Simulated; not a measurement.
Runs of the program on Sc3Te. The structure is cubic, space group Fm-3m (No. 225). Conventional cell: a = 7.139 Å, b = 7.139 Å, c = 7.139 Å, α = 90.00°, β = 90.00°, γ = 90.00°. Sc (site symmetry -43m) is surrounded by 4 Sc at 3.09 Å and 4 Te at 3.09 Å. Sc (site symmetry m-3m) has 8 Sc at 3.09 Å as nearest neighbours. Around Te (site symmetry m-3m) lie 8 Sc at 3.09 Å. The cell was built by a generator and needn't be a form met in nature.

```csv
task,level,cell,target pressure (GPa),gap on the mesh (eV),pressure (GPa),relaxed volume (Å³/atom)
single point,PBE,strained by +4 %,-,none,-1.9,-
relaxation of cell and atoms,PBE,relaxed to 30 GPa,30,none,30.0,-
relaxation of cell and atoms,PBE,relaxed,-,none,0.0,(a)
relaxation of cell and atoms,PBE+D3(BJ),relaxed,-,none,0.0,21.37
relaxation of cell and atoms,PBE,relaxed to 20 GPa,20,none,20.0,-
```

Alike in all rows: potentials or basis built-in PAW; no spin polarisation; k mesh 5 × 5 × 5; cutoff (eV) 420; smearing fermi-dirac 0.05 eV.

Estimate the missing entries.

(a) 22.67.

Caveats: the plane-wave basis is chosen anew once the cell has moved, so the energies of steps on either side of that aren't comparable (some runs); the volume moved by over 15 % (some runs); pairwise dispersion overbinds metals, which lowers pressure and volume (some runs).

A k mesh can miss the band edges, and the runs leave out spin-orbit coupling on Te.

A gap of «none» marks a metal or a gap under the smearing width.

Wall times with 4 atoms in the input: PBE single point, 1.1 s; PBE+D3(BJ) cell relaxation, 3.4 s; PBE cell relaxation (3 runs), 2.4 to 4.1 s each. They ran on 2 threads of Intel Xeon 6975P-C (Granite Rapids). Launch command: `dft run input.yaml --threads 2 --pin off --max-ram 5632MiB --backend cpu --events-out ev --progress --plain --runs-dir out`. This isn't a like-for-like benchmark. The hosts were shared, so the times are rough. The program was a development build.
